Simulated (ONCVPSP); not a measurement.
**Pseudopotential generation for Mg: ONCV, PBEsol**

Aim: build the potential from the settings below, then test how well it stands in for the atom: other configurations, scattering, ghost states and the plane-wave cutoff that it needs.

The numbers are computed with ONCVPSP 4.0.1 (PBEsol, scalar-relativistic, spin-unpolarised reference atom).

## 1. Settings

The settings as typed:

```json
{
 "element": "magnesium (Mg, Z = 12)",
 "type": "optimised norm-conserving Vanderbilt (ONCV)",
 "frozen core": "[He]",
 "valence charge": "10",
 "reference configuration": "2s2 2p6 3s2",
 "partial waves": "2s+3s: rc 1.25 bohr, ncon 4, nbas 7, qcut 11.7 1/bohr, 2 projectors; 2p: rc 0.85 bohr, ncon 4, nbas 7, qcut 17.4 1/bohr, 2 projectors, debl 3.6 Ha; d scattering state at 0.31 Ha: rc 1.20 bohr, ncon 5, nbas 8, qcut 6.7 1/bohr, 2 projectors, debl 2.9 Ha",
 "local potential": "polynomial inside 0.60 bohr (lpopt 5, dvloc0 1 Ha)",
 "core correction": "polynomial model core, fcfact 0.75"
}
```

The nodes and maxima of the atom's own shells, from an earlier all-electron run, set the scale for the radii.

All-electron outer shells of the reference configuration (PBEsol, scalar-relativistic, ld1.x):

```csv
shell,level (eV),outermost node (bohr),outermost maximum (bohr)
1s,-1256.64,–,0.09
2s,-79.59,0.18,0.55
2p,-46.55,–,0.48
3s,-4.68,0.90,2.56
3p,-1.30,0.96,3.50
```

## 2. Generation

Contents of Mg.dat:

```
# ATOM AND REFERENCE CONFIGURATION
# atsym  z   nc   nv     iexc    psfile
  Mg 12.00    1    3  -116133      upf
#
#   n    l    f
    1    0    2.00
    2    0    2.00
    2    1    6.00
    3    0    2.00
#
# PSEUDOPOTENTIAL AND OPTIMIZATION
# lmax
    2
#
#   l,   rc,      ep,       ncon, nbas, qcut
    0    1.25    0.00    4    7   11.70
    1    0.85    0.00    4    7   17.40
    2    1.20    0.31    5    8    6.70
#
# LOCAL POTENTIAL
# lloc, lpopt,  rc(5),   dvloc0
    4    5    0.60    1.00
#
# VANDERBILT-KLEINMAN-BYLANDER PROJECTORs
# l, nproj, debl
    0    2    2.60
    1    2    3.60
    2    2    2.90
#
# MODEL CORE CHARGE
# icmod, fcfact, rcfact
    1    0.75    0.00
#
# LOG DERIVATIVE ANALYSIS
# epsh1, epsh2, depsh
   -4.00    5.00    0.02
#
# OUTPUT GRID
# rlmax, drl
    6.00    0.01
#
# TEST CONFIGURATIONS
# ncnf
    4
# nvcnf
#   n    l    f
    3
    2    0    2.00
    2    1    6.00
    3    0    1.00
#
    3
    2    0    2.00
    2    1    6.00
    3    0    0.00
#
    3
    2    0    2.00
    2    1    6.00
    3    0    1.50
#
    4
    2    0    2.00
    2    1    6.00
    3    0    0.00
    3    1    2.00
#
```

Started as:

```bash
$ oncvpsp.x < Mg.dat > Mg.out
```

The output, Mg.out (without the consistency checks and plot data):

```text
ONCVPSP  (Optimized Norm-Conservinng Vanderbilt PSeudopotential)
scalar-relativistic version 4.0.1

#   n    l    f        energy (Ha)
    1    0    2.00    -4.6180734E+01
    2    0    2.00    -2.9250022E+00
    2    1    6.00    -1.7107203E+00
    3    0    2.00    -1.7196491E-01

Reference configufation results
  iterations    26
  all-electron total energy (Ha)   -1.99840359D+02

Begin loop to  construct optimized pseudo wave functions
and semi-local pseudopoentials for all angular momenta

Calculating optimized projector #   1

 for l=   0

    Fraction of norm inside rc  0.944056
    Optimizing pswf for qcut=  11.71 a_B^-1,  ecut=  68.60 Ha
    Residual kinetic energy error=  1.95D-08 Ha

    Energy error per electron        Cutoff
         Ha          eV             Ha
         0.01000     0.27211       15.81
         0.00100     0.02721       21.12
         0.00010     0.00272       25.57
         0.00001     0.00027       38.49

Calculating optimized projector #   2

 for l=   0

    Fraction of norm inside rc  0.030262
    Optimizing pswf for qcut=  11.71 a_B^-1,  ecut=  68.60 Ha
    Residual kinetic energy error=  1.70D-09 Ha

    Energy error per electron        Cutoff
         Ha          eV             Ha
         0.01000     0.27211        9.43
         0.00100     0.02721       14.71
         0.00010     0.00272       19.88
         0.00001     0.00027       42.79

   Wellstate for l =  1  n =  4
     eigenvalue =   1.8893
     asymptotic potential =   2.3893
     half-point radius =  2.9385

Calculating optimized projector #   1

 for l=   1

    Fraction of norm inside rc  0.730302
    Optimizing pswf for qcut=  17.38 a_B^-1,  ecut= 151.01 Ha
    Residual kinetic energy error=  5.31D-07 Ha

    Energy error per electron        Cutoff
         Ha          eV             Ha
         0.01000     0.27211       85.16
         0.00100     0.02721      106.03
         0.00010     0.00272      122.66
         0.00001     0.00027      135.91

Calculating optimized projector #   2

 for l=   1

    Fraction of norm inside rc  0.042852
    Optimizing pswf for qcut=  17.38 a_B^-1,  ecut= 151.01 Ha
    Residual kinetic energy error=  4.52D-07 Ha

    Energy error per electron        Cutoff
         Ha          eV             Ha
         0.01000     0.27211       68.92
         0.00100     0.02721       95.19
         0.00010     0.00272      116.42
         0.00001     0.00027      133.08

   Wellstate for l =  2  n =  3
     eigenvalue =   0.3100
     asymptotic potential =   0.8100
     half-point radius =  5.3469

   Wellstate for l =  2  n =  4
     eigenvalue =   3.2100
     asymptotic potential =   3.7100
     half-point radius =  2.3737

Calculating optimized projector #   1

 for l=   2

    Fraction of norm inside rc  0.010855
    Optimizing pswf for qcut=   6.72 a_B^-1,  ecut=  22.55 Ha
    Residual kinetic energy error=  1.45D-04 Ha

    Energy error per electron        Cutoff
         Ha          eV             Ha
         0.01000     0.27211        3.85
         0.00100     0.02721       12.49
         0.00010     0.00272       24.87
         0.00001     0.00027      108.81

Calculating optimized projector #   2

 for l=   2

    Fraction of norm inside rc  0.192472
    Optimizing pswf for qcut=   6.72 a_B^-1,  ecut=  22.55 Ha
    Residual kinetic energy error=  1.29D-02 Ha

    Energy error per electron        Cutoff
         Ha          eV             Ha
         0.01000     0.27211       23.76
         0.00100     0.02721       34.39
         0.00010     0.00272       73.34
         0.00001     0.00027      178.14

Construct Vanderbilt / Kleinmman-Bylander projectors

B matrix Hermiticity error, ll=   0
   1   2    1.4910E-04

  Orthonormal projector coefficients  1.0615E+01  1.5058E+00

B matrix Hermiticity error, ll=   1
   1   2   -2.9749E-04

  Orthonormal projector coefficients -1.2162E+01 -2.8776E+00

B matrix Hermiticity error, ll=   2
   1   2    2.6209E-05

  Orthonormal projector coefficients -2.3334E+01 -5.2396E+00

Model core correction analysis
  based on d2Exc/dn_idn_j

d2excae - all-electron derivatives

   -6.772800D-02   -6.099118D-02   -1.829486D-03
   -6.107938D-02   -6.398740D-02   -1.762638D-03
   -2.065139D-03   -1.997142D-03   -8.976262D-05

d2excps - pseudofunction derivatives with no core correction

   -6.903740D-02   -6.523664D-02   -1.970886D-03
   -6.532458D-02   -6.612262D-02   -1.917847D-03
   -2.206570D-03   -2.152320D-03   -9.818640D-05

rms 2nd derivative error    2.170704E-03

Polynomial model core charge

d2excps - pseudofunction derivatives with core correction

   -6.372240D-02   -6.342915D-02   -1.699348D-03
   -6.351627D-02   -6.497194D-02   -1.824281D-03
   -1.934898D-03   -2.058744D-03   -8.436490D-05

rms 2nd derivative error    1.793131E-03

Pseudoatom total energy  -63.274863

Diagnostic tests using Vanderbilt-Kleinman-Bylander pseudopotentials
  1 or more projectors used as specified by nproj input data

   l    rcore       rmatch      e in        delta e   norm test  slope test

   0   1.2551844   1.2932945  -2.9250022   0.0000039   1.0001261   1.0001154
   0   1.2551844   1.2932945  -0.1719649   0.0000026   1.0000293   1.0000238

   1   0.8508221   0.8766549  -1.7107203  -0.0000361   1.0001160   1.0001495
   1   0.8508221   0.8766549   1.8892797  -0.0000005   1.0003111   1.0003111

   2   1.2037094   1.2402566   0.3100000   0.0000193   1.0000579   1.0000579
   2   1.2037094   1.2402566   3.2100000   0.0000355   1.0001841   1.0001841

 Testing for bound ghosts
   n   l    E NL Schr. Eq   E Basis Diag.   E Cutoff

   1   0       -2.924998       -2.924989    120.34
   2   0       -0.171962        0.040957    120.34

   2   1       -1.710756       -1.704779    306.76

 Testing for highly-localized positive-energy ghosts
       l    <radius>/rc     E Basis Diag.   E Cutoff

Test configuration 0

   n   l     f        eae           eps        diff
   1   0  2.0000  -46.18073371
   2   0  2.0000   -2.92500224   -2.92499833    3.91D-06
   2   1  6.0000   -1.71072028   -1.71075634   -3.61D-05
   3   0  2.0000   -0.17196491   -0.17196230    2.61D-06

    Total energies and differences
      AE_ref= -1.99840359D+02  AE_tst= -1.99840359D+02  dif=  0.00D+00
      PS_ref= -6.32748629D+01  PS_tst= -6.32748629D+01  dif= -7.11D-15
      PSP excitation error=  7.11D-15

Test configuration 1

   n   l     f        eae           eps        diff
   1   0  2.0000  -46.51888254
   2   0  2.0000   -3.25805783   -3.25833040   -2.73D-04
   2   1  6.0000   -2.04336711   -2.04356104   -1.94D-04
   3   0  1.0000   -0.41564434   -0.41565079   -6.46D-06

    Total energies and differences
      AE_ref= -1.99840359D+02  AE_tst= -1.99549283D+02  dif=  2.91D-01
      PS_ref= -6.32748629D+01  PS_tst= -6.29837796D+01  dif=  2.91D-01
      PSP excitation error= -6.88D-06

Test configuration 2

   n   l     f        eae           eps        diff
   1   0  2.0000  -46.93298535
   2   0  2.0000   -3.66231457   -3.66313645   -8.22D-04
   2   1  6.0000   -2.44663152   -2.44719507   -5.64D-04

    Total energies and differences
      AE_ref= -1.99840359D+02  AE_tst= -1.99004798D+02  dif=  8.36D-01
      PS_ref= -6.32748629D+01  PS_tst= -6.24392643D+01  dif=  8.36D-01
      PSP excitation error= -3.79D-05

Test configuration 3

   n   l     f        eae           eps        diff
   1   0  2.0000  -46.33920990
   2   0  2.0000   -3.08150963   -3.08161175   -1.02D-04
   2   1  6.0000   -1.86706563   -1.86716141   -9.58D-05
   3   0  1.5000   -0.28971252   -0.28971198    5.32D-07

    Total energies and differences
      AE_ref= -1.99840359D+02  AE_tst= -1.99725374D+02  dif=  1.15D-01
      PS_ref= -6.32748629D+01  PS_tst= -6.31598761D+01  dif=  1.15D-01
      PSP excitation error= -1.81D-06

Test configuration 4

   n   l     f        eae           eps        diff
   1   0  2.0000  -46.32858002
   2   0  2.0000   -3.07046610   -3.07089829   -4.32D-04
   2   1  6.0000   -1.85498122   -1.85569826   -7.17D-04
   3   1  2.0000   -0.09691589   -0.09691831   -2.42D-06

    Total energies and differences
      AE_ref= -1.99840359D+02  AE_tst= -1.99578476D+02  dif=  2.62D-01
      PS_ref= -6.32748629D+01  PS_tst= -6.30129798D+01  dif=  2.62D-01
      PSP excitation error= -1.35D-07
```

It took 3.7 s on 1 thread, shared host.

All-electron and pseudo partial waves u(r) = r·R(r), from the program's wave files:

| r (bohr) | 2p AE | 2p PS |
| --- | --- | --- |
| 0.062 | 0.1428 | 0.0704 |
| 0.125 | 0.4099 | 0.2650 |
| 0.188 | 0.6689 | 0.5292 |
| 0.250 | 0.8717 | 0.7924 |
| 0.312 | 1.0144 | 1.0052 |
| 0.375 | 1.1029 | 1.1423 |
| 0.438 | 1.1441 | 1.1993 |
| 0.500 | 1.1491 | 1.1959 |
| 0.562 | 1.1284 | 1.1574 |
| 0.625 | 1.0888 | 1.1019 |
| 0.688 | 1.0370 | 1.0408 |
| 0.750 | 0.9786 | 0.9791 |
| 0.812 | 0.9163 | 0.9162 |
| 0.875 | 0.8516 | 0.8515 |
| 0.938 | 0.7872 | 0.7871 |
| 1.000 | 0.7254 | 0.7254 |
| 1.062 | 0.6661 | 0.6660 |
| 1.125 | 0.6089 | 0.6088 |
| 1.188 | 0.5551 | 0.5551 |
| 1.250 | 0.5057 | 0.5056 |
| 1.312 | 0.4598 | 0.4597 |
| 1.375 | 0.4167 | 0.4166 |
| 1.438 | 0.3771 | 0.3770 |
| 1.500 | 0.3413 | 0.3413 |
| 1.562 | 0.3086 | 0.3086 |
| 1.625 | 0.2784 | 0.2784 |

Densities times 4π (e/bohr³); a dash where the program caps the true core:

| r (bohr) | pseudo valence | true core | model core |
| --- | --- | --- | --- |
| 0.062 | 32.97 | – | 661.3 |
| 0.188 | 70.23 | 158.9 | 155.6 |
| 0.312 | 80.67 | 9.829 | 9.829 |
| 0.438 | 58.36 | 0.6131 | 0.6131 |
| 0.562 | 34.3 | 0.04181 | 0.04181 |
| 0.688 | 19.05 | 0.002847 | 0.002847 |
| 0.812 | 10.63 | 0.0002074 | 0.0002074 |
| 0.938 | 5.818 | 1.475e-05 | 1.475e-05 |
| 1.062 | 3.215 | 1.094e-06 | 1.094e-06 |
| 1.188 | 1.792 | 1e-07 | 1e-07 |
| 1.312 | 1.046 | 0 | 0 |
| 1.438 | 0.6414 | 0 | 0 |
| 1.562 | 0.4279 | 0 | 0 |

## 3. The configuration tests of the same run

Energies count from the reference configuration 2s2 2p6 3s2; the error is all-electron less pseudo.

```csv
valence configuration,charge,ΔE all-electron (eV),error AE − PS (meV)
2s2 2p6 3s1,+1,7.921,-0.2
2s2 2p6 3s0,+2,22.737,-1.0
2s2 2p6 3s1.5,+0.5,3.129,0.0
2s2 2p6 3s0 3p2,0,7.126,0.0
```

## 4. Does it scatter like the atom?

Taken from the files of the generation run. The phase is arctan(r·R′/R) of the radial function R, unwrapped, with energies in Ha. A pole is an energy at which the radial function vanishes at the test radius. The pseudo phase is shifted by a multiple of π to meet the all-electron one at the reference energy. Levels narrower than the energy grid can be missing from the poles. The last column is the largest difference on the grid between −0.5 and +0.5 Ha.

```tsv
channel	radius (bohr)	reference (Ha)	poles AE	poles PS	window around the reference with phases within 0.05 rad (Ha)	largest difference near zero (rad)
s	1.27	-0.17	-2.41	-2.41	the whole range	0.000
p	0.86	-1.71	0.77	0.77	the whole range	0.000
d	1.22	0.31	none	none	the whole range	0.000
```

Phases (rad) along the scan:

| E (Ha) | s AE | s PS | d AE | d PS |
| --- | --- | --- | --- | --- |
| -3.98 | 0.604 | 0.604 | 1.221 | 1.221 |
| -3.50 | -0.299 | -0.299 | 1.198 | 1.198 |
| -3.02 | -1.200 | -1.200 | 1.170 | 1.170 |
| -2.54 | -1.520 | -1.520 | 1.137 | 1.137 |
| -2.06 | -1.670 | -1.670 | 1.095 | 1.095 |
| -1.58 | -1.770 | -1.771 | 1.042 | 1.042 |
| -1.10 | -1.856 | -1.856 | 0.973 | 0.973 |
| -0.62 | -1.943 | -1.943 | 0.878 | 0.878 |
| -0.14 | -2.046 | -2.046 | 0.746 | 0.746 |
| 0.34 | -2.181 | -2.181 | 0.552 | 0.552 |
| 0.82 | -2.377 | -2.377 | 0.271 | 0.271 |
| 1.30 | -2.675 | -2.675 | -0.099 | -0.099 |
| 1.78 | -3.096 | -3.096 | -0.485 | -0.485 |
| 2.26 | -3.547 | -3.548 | -0.795 | -0.795 |
| 2.74 | -3.893 | -3.893 | -1.013 | -1.013 |
| 3.22 | -4.118 | -4.119 | -1.163 | -1.163 |
| 3.70 | -4.265 | -4.266 | -1.269 | -1.269 |
| 4.18 | -4.366 | -4.367 | -1.349 | -1.349 |
| 4.66 | -4.439 | -4.440 | -1.411 | -1.411 |

## 5. Plane-wave cutoff and ghosts

Read off the output, the cutoffs (Ha) at which the residual kinetic energy of the hardest occupied pseudo-wave falls to 1 and 0.1 mHa per electron: 106 Ha and 123 Ha.

The program's own ghost test: no bound ghost flagged; no localised positive-energy state flagged.

Cutoff (Ha) at which the first wave of each channel reaches a given error (Ha per electron):

| error | s | p | d |
| --- | --- | --- | --- |
| 1.0e-02 | 15.8 | 85.2 | 3.8 |
| 3.2e-03 | 18.6 | 96.2 | 7.6 |
| 1.0e-03 | 21.1 | 106.0 | 12.5 |
| 3.2e-04 | 23.3 | 114.8 | 18.3 |
| 1.0e-04 | 25.6 | 122.7 | 24.9 |
| 3.2e-05 | 27.8 | 129.6 | 48.9 |
| 1.0e-05 | 38.5 | 135.9 | 108.8 |

## 6. Results

| quantity | value |
| --- | --- |
| cutoffs for 1 and 0.1 mHa per electron, occupied waves | 106 Ha and 123 Ha |
| bound ghosts | none found |
| GHOST(+) flags | none at low energy |
| largest test error (AE − PS) | -1.0 meV, for 2s2 2p6 3s0 |
| largest phase difference near zero energy, channels read | 0.000 rad |
| rms error of d²Exc/dn², without and with the model core | 2.17 and 1.79 mHa |

In words: The worst unpolarised test, 2s2 2p6 3s0, is off by 1.0 meV on 22.7 eV; by total energies transferability rates as very good. The potential is very hard: the looser tolerance needs 106 Ha. At the looser tolerance the 2p wave is the slowest; 2s needs 21 Ha. The program's ghost test flags no bound state. Near zero energy the phases of the channels with partial waves agree within 0.001 rad.
